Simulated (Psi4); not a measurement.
**triplet CSe at 3 levels**

Wanted: a comparison of 3 runs (UHF/STO-3G, UB3LYP/6-31G*, UTPSSh/cc-pVTZ) of triplet CSe. 

The results are computed with Psi4 1.11.

## Step 1: The system as given

The species is CSe (2 atoms), meant as a triplet with charge 0. SMILES of the parent species: `[C][Se]`. Geometry: relaxed at PBE0-D4/def2-TZVP. That shape belongs to the parent species and isn't relaxed for this state.

Bond lengths: C1–Se2 1.671 Å.

## Step 2: Energy and gradient at UHF/STO-3G (run 1)

The input, job.dat:

```
memory 2.2 GB

molecule mol {
  0 3
  C      0.000000     0.000000    -0.008520
  Se     0.000000     0.000000     1.662780
  symmetry c1
}

set globals {
  basis STO-3G
  reference uhf
  puream true
  e_convergence 1e-09
  d_convergence 1e-08
  scf_type pk
  maxiter 100
}

e_tot, wfn = gradient('scf', return_wfn=True)
oeprop(wfn, 'LOWDIN_CHARGES', 'QUADRUPOLE', 'MULLIKEN_CHARGES')
```

Started as:

```
$ psi4 -i job.dat -o job.out -n 1
```

job.out:

```text
[...]
  Running in c1 symmetry.
[...]
  Nuclear repulsion =   64.591725588870943
[...]
  Multiplicity = 3
[...]
  Nalpha       = 21
  Nbeta        = 19
[...]
    Number of basis functions: 23
[...]
   @UHF iter   1: -2410.52498011152557   -2.52339e+00   2.17528e-02 DIIS/ADIIS
[...]
   @UHF iter  17: -2410.79260978547381   -8.18545e-12   5.16482e-09 DIIS
[...]
   @S^2 Observed:                2.563086761E+00
[...]
  @UHF Final Energy: -2410.79260978547381
   => Energetics <=
    Nuclear Repulsion Energy =             64.5917255888709434
    One-Electron Energy =               -3504.1302095130495218
    Two-Electron Energy =                1028.7458741387047212
    Total Energy =                      -2410.7926097854742693
  UHF NO Occupations:
  HONO-2 :   19  A 1.6652810
  HONO-1 :   20  A 1.0000000
[...]
  -Total Gradient:
     Atom            X                  Y                   Z
    ------   -----------------  -----------------  -----------------
       1        0.000000000000     0.000000000000     0.067468479128
       2       -0.000000000000    -0.000000000000    -0.067468479109
[...]
  Mulliken Charges: (a.u.)
   Center  Symbol    Alpha    Beta     Spin     Total
       1     C     4.40884  1.72012  2.68872 -0.12896
       2    SE    16.59116 17.27988 -0.68872  0.12896
   Total alpha = 21.00000, Total beta = 19.00000, Total charge = -0.00000
  Lowdin Charges: (a.u.)
   Center  Symbol    Alpha    Beta     Spin     Total
       1     C     4.38082  1.73538  2.64544 -0.11620
       2    SE    16.61918 17.26462 -0.64544  0.11620
  Total alpha = 21.00000, Total beta = 19.00000, Total charge =  0.00000
[...]
```

It took 3.6 s on 1 thread of Intel Xeon at 2.70GHz, shared host; peak memory 0.19 GiB.

## Step 3: Energy and gradient at UB3LYP/6-31G(d) (spherical functions) (run 2)

The input, run.py:

```python
import psi4

psi4.set_memory('2200 MB')
psi4.set_num_threads(1)
psi4.set_output_file('output.dat', False)

mol = psi4.geometry("""
0 3
C      0.000000     0.000000    -0.008520
Se     0.000000     0.000000     1.662780
symmetry c1
""")

options = {'reference': 'uks', 'puream': True, 'e_convergence': 1e-09, 'd_convergence': 1e-08, 'scf_type': 'pk', 'dft_radial_points': 99, 'dft_spherical_points': 590, 'maxiter': 100}
psi4.set_options(options)

E, wfn = psi4.gradient("b3lyp/6-31G*", return_wfn=True)
print('gradient / Eh bohr^-1')
print(E.np.round(6))
print(f'energy = {wfn.energy():.10f} Eh')
```

Started as:

```
$ python run.py
```

output.dat:

```text
[...]
  Running in c1 symmetry.
[...]
  Nuclear repulsion =   64.591725588870943
[...]
  Multiplicity = 3
[...]
  Nalpha       = 21
  Nbeta        = 19
[...]
    Number of basis functions: 46
[...]
   @UKS iter   1: -2438.55181672505978   -1.99018e+00   4.45411e-02 DIIS/ADIIS
[...]
   @UKS iter  13: -2439.18182304942911   -5.45697e-12   6.64715e-09 DIIS
[...]
   @S^2 Observed:                2.028964484E+00
[...]
  @UKS Final Energy: -2439.18182304942911
   => Energetics <=
    Nuclear Repulsion Energy =             64.5917255888709434
    One-Electron Energy =               -3521.1809114167353982
    Two-Electron Energy =                1091.8009555627215832
    DFT Exchange-Correlation Energy =     -74.3935927842858433
    Empirical Dispersion Energy =           0.0000000000000000
    VV10 Nonlocal Energy =                  0.0000000000000000
    Total Energy =                      -2439.1818230494291129
[...]
  -Total Gradient:
     Atom            X                  Y                   Z
    ------   -----------------  -----------------  -----------------
       1        0.000000000003     0.000000000004     0.045255410166
       2       -0.000000000002    -0.000000000005    -0.045256152011
[...]
```

Standard output:

```text
gradient / Eh bohr^-1
[[ 0.        0.        0.045255]
 [-0.       -0.       -0.045256]]
energy = -2439.1818230494 Eh
```

It took 11 s on 1 thread of Intel Xeon at 2.70GHz, shared host; peak memory 0.34 GiB.

## Step 4: Energy and gradient at UTPSSh/cc-pVTZ (run 3)

The input, run.py:

```python
import numpy as np
from ase.calculators.psi4 import Psi4
from ase import Atoms

atoms = Atoms(['C', 'Se'], positions=[
    [0.000000, 0.000000, -0.008520],
    [0.000000, 0.000000, 1.662780],
])
calc = Psi4(atoms=atoms, method='tpssh', basis='cc-pVTZ', memory='2200MB', num_threads=1, charge=0, multiplicity=3, label='psi4-calc', reference='uks')
calc.psi4.set_options({'puream': True, 'e_convergence': 1e-09, 'd_convergence': 1e-08, 'scf_type': 'pk', 'dft_radial_points': 99, 'dft_spherical_points': 590, 'maxiter': 100})
atoms.calc = calc

forces = atoms.get_forces()
print(f'energy: {atoms.get_potential_energy():.6f} eV')
print('forces / eV A^-1')
print(np.round(forces, 5))
```

Started as:

```
$ python run.py
```

psi4-calc.dat:

```text
[...]
  Running in c1 symmetry.
[...]
  Nuclear repulsion =   64.591725588870943
[...]
  Multiplicity = 3
[...]
  Nalpha       = 21
  Nbeta        = 19
[...]
    Number of basis functions: 73
[...]
   @UKS iter   1: -2438.90109472184668   -1.94621e+00   2.20638e-02 DIIS/ADIIS
[...]
   @UKS iter  13: -2439.44601580105473   -1.18234e-11   7.42690e-09 DIIS
[...]
   @S^2 Observed:                2.040210479E+00
[...]
  @UKS Final Energy: -2439.44601580105473
   => Energetics <=
    Nuclear Repulsion Energy =             64.5917255888709434
    One-Electron Energy =               -3521.6698259104764475
    Two-Electron Energy =                1100.9819665483332756
    DFT Exchange-Correlation Energy =     -83.3498820277819448
    Empirical Dispersion Energy =           0.0000000000000000
    VV10 Nonlocal Energy =                  0.0000000000000000
    Total Energy =                      -2439.4460158010542727
[...]
  -Total Gradient:
     Atom            X                  Y                   Z
    ------   -----------------  -----------------  -----------------
       1       -0.000000000000    -0.000000000000     0.036476231305
       2        0.000000000005     0.000000000001    -0.036476719047
[...]
```

The script printed:

```text
energy: -66380.707222 eV
forces / eV A^-1
[[ 0.       0.      -1.87568]
 [-0.      -0.       1.87571]]
```

Wall time 87 s (1 thread of Intel Xeon at 2.70GHz, shared host); peak memory 1.7 GiB.

## Step 5: All runs side by side

| run | level | integration grid | energy (Eh) | dipole moment (D) | HOMO energy (eV) | ⟨S²⟩ | wall time |
| --- | --- | --- | --- | --- | --- | --- | --- |
| 1 | UHF/STO-3G | – | -2410.792610 | 0.90 | -5.45 | 2.563 | 3.6 s |
| 2 | UB3LYP/6-31G* (spherical functions) | 99 radial × 590 angular | -2439.181823 | 0.20 | -4.94 | 2.029 | 11 s |
| 3 | UTPSSh/cc-pVTZ | 99 radial × 590 angular | -2439.446016 | 0.34 | -4.78 | 2.040 | 87 s |

## Step 6: Summary of results

| quantity | value |
| --- | --- |
| run 3: total energy | -2439.44602 Eh |
| run 3: dipole moment | 0.34 D |
| run 3: HOMO energy (highest over α and β) | -4.78 eV |
| run 3: ⟨S²⟩ | 2.040 |
| run 3: largest force on an atom | 1.876 eV/Å |

The dipole moment (its size) runs from 0.20 D (UB3LYP/6-31G*) to 0.90 D (UHF/STO-3G). The two ends differ in method and basis. The two dipoles point in opposite directions. Totals of different functionals can't be ranked against each other. In run 1 the basis is minimal, so the values are rough. Spin contamination of the reference: run 1 ⟨S²⟩ = 2.56. All runs together took 1.7 min, the longest 87 s.
